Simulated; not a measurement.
# C2H5NO: atomisation energy, by script

How much energy holds C2H5NO together? Aim: an atomisation energy, for C2H5NO, run from a script. SMILES: N=CCO.

All numbers are computed with the Python package of the program. Level of theory: PBE/cc-pVDZ.

### 1 The structure

Bond lengths: N1–C2 1.266 Å, C2–C3 1.485 Å, C3–O4 1.440 Å, N1–H5 1.091 Å, C2–H6 1.112 Å, C3–H7 1.146 Å, C3–H8 1.068 Å, O4–H9 0.993 Å. Angles: N1–C2–C3 117.4°, N1–C2–H6 124.3°, C3–C2–H6 118.4°, C2–N1–H5 108.1°, C2–C3–O4 114.1°, C2–C3–H7 110.0°, C2–C3–H8 112.3°, O4–C3–H7 104.2°, O4–C3–H8 110.3°, H7–C3–H8 105.2°, C3–O4–H9 98.0°.

No structure file is read: the coordinates are typed or built in the script.

### 2 Script

The input, c2h5no.py:

```python
"""Energy to split C2H5NO into its atoms."""

from collections import Counter

import dft as az


def energy(molecule, charge=0, unpaired=0):
    calc = molecule.calculation().basis(gaussian="cc-pVDZ").functional("pbe")
    if charge:
        calc = calc.charge(charge)
    if unpaired:
        calc = calc.spin("collinear", total=unpaired)
    report = calc.run(threads=1, backend="cpu").report
    if report["published_state_doubts"]:
        print("  doubts:", report["published_state_doubts"])
    return report["free_energy_ev"]

geometry_ang = [
    ("N", [-0.8734, 0.4621, -1.0511]),
    ("C", [-0.4931, 0.5059, 0.156]),
    ("C", [0.5975, -0.4172, 0.5619]),
    ("O", [1.141, -1.197, -0.5198]),
    ("H", [-1.6765, 1.1889, -1.1808]),
    ("H", [-0.9161, 1.1929, 0.9214]),
    ("H", [1.4918, 0.1813, 0.9546]),
    ("H", [0.3091, -1.0536, 1.3694]),
    ("H", [0.5083, -0.9098, -1.2288]),
]
geometry = az.Crystal.molecule()
for symbol, xyz in geometry_ang:
    geometry = geometry.atom(symbol, xyz)

# Hund ground states
unpaired = {"N": 3, "C": 2, "O": 2, "H": 1}
counts = Counter(site.symbol for site in geometry.cartesian_sites)
atom_energy = {s: energy(az.Crystal.molecule().atom(s, (0, 0, 0)), 0, unpaired[s]) for s in counts}
whole = energy(geometry, 0, 0)
for s, e in atom_energy.items():
    print(f"{s:2s} x{counts[s]}  {e:14.5f} eV")
print(f"C2H5NO: {whole:.5f} eV")
split = sum(counts[s] * e for s, e in atom_energy.items()) - whole
print(f"atomisation energy (no zero-point term): {split:.3f} eV, {split / sum(counts.values()):.3f} eV an atom")
```

### 3 What the engine is handed

The package turns the script's settings into the engine's input (first run):

```yaml
crystal:
  periodic: [false, false, false]
  atoms:
    - { symbol: "N", position_ang: [0.0, 0.0, 0.0] }
basis:
  gaussian:
    orbitals: cc-pVDZ
hamiltonian:
  xc: pbe
magnetization:
  spin_polarized: true
  initial_magnetization: 3.0
```

### 4 The run

Command:

```console
$ python c2h5no.py
```

Standard output:

```text
N  x1     -1483.48805 eV
C  x2     -1028.27851 eV
O  x1     -2040.34830 eV
H  x5       -13.56836 eV
C2H5NO: -5685.00448 eV
atomisation energy (no zero-point term): 36.769 eV, 4.085 eV an atom
```

Wall time 2.5 s (1 thread of Arm Neoverse V2, shared host); peak memory 0.17 GiB.

### 5 What changed from run to run

The engine's inputs for some of the other runs:

Run 2, against run 1:

```diff
@@ -4 +4 @@
-    - { symbol: "N", position_ang: [0.0, 0.0, 0.0] }
+    - { symbol: C, position_ang: [0.0, 0.0, 0.0] }
@@ -12 +12 @@
-  initial_magnetization: 3.0
+  initial_magnetization: 2.0
```

Run 3, against run 1:

```diff
@@ -4 +4 @@
-    - { symbol: "N", position_ang: [0.0, 0.0, 0.0] }
+    - { symbol: O, position_ang: [0.0, 0.0, 0.0] }
@@ -12 +12 @@
-  initial_magnetization: 3.0
+  initial_magnetization: 2.0
```

Run 4, against run 1:

```diff
@@ -4 +4 @@
-    - { symbol: "N", position_ang: [0.0, 0.0, 0.0] }
+    - { symbol: H, position_ang: [0.0, 0.0, 0.0] }
@@ -12 +12 @@
-  initial_magnetization: 3.0
+  initial_magnetization: 1.0
```

Lines on the test bed's own set-up are left out of the output.

### 6 What each run gave

One row for each of the 5 runs:

```tsv
run	system	unpaired or total moment	energy (eV)	<S²>	SCF cycles	CPU time (s)
1	N	3	-1483.4881	3.75	9	0.09
2	C	2	-1028.2785	2.00	30	0.17
3	O	2	-2040.3483	2.00	28	0.17
4	H	1	-13.5684	0.75	6	0.03
5	C2H5NO	not set	-5685.0045	0.00	18	1.6
```

Totals carry meaning only in balanced differences at one level of theory.

### 7 Results

```
                         quantity      value
atomisation energy, no zero point  36.769 eV
                    runs compared          5
```

Zero-point motion and spin-orbit terms of the atoms are left out, and both would lower it. 36.769 eV from the electronic energies, without the zero-point term. The geometry is a force-field or estimated start, not a minimum of this method, and the basis set is short of its limit. All parts are taken at fixed geometry, without zero-point energy.
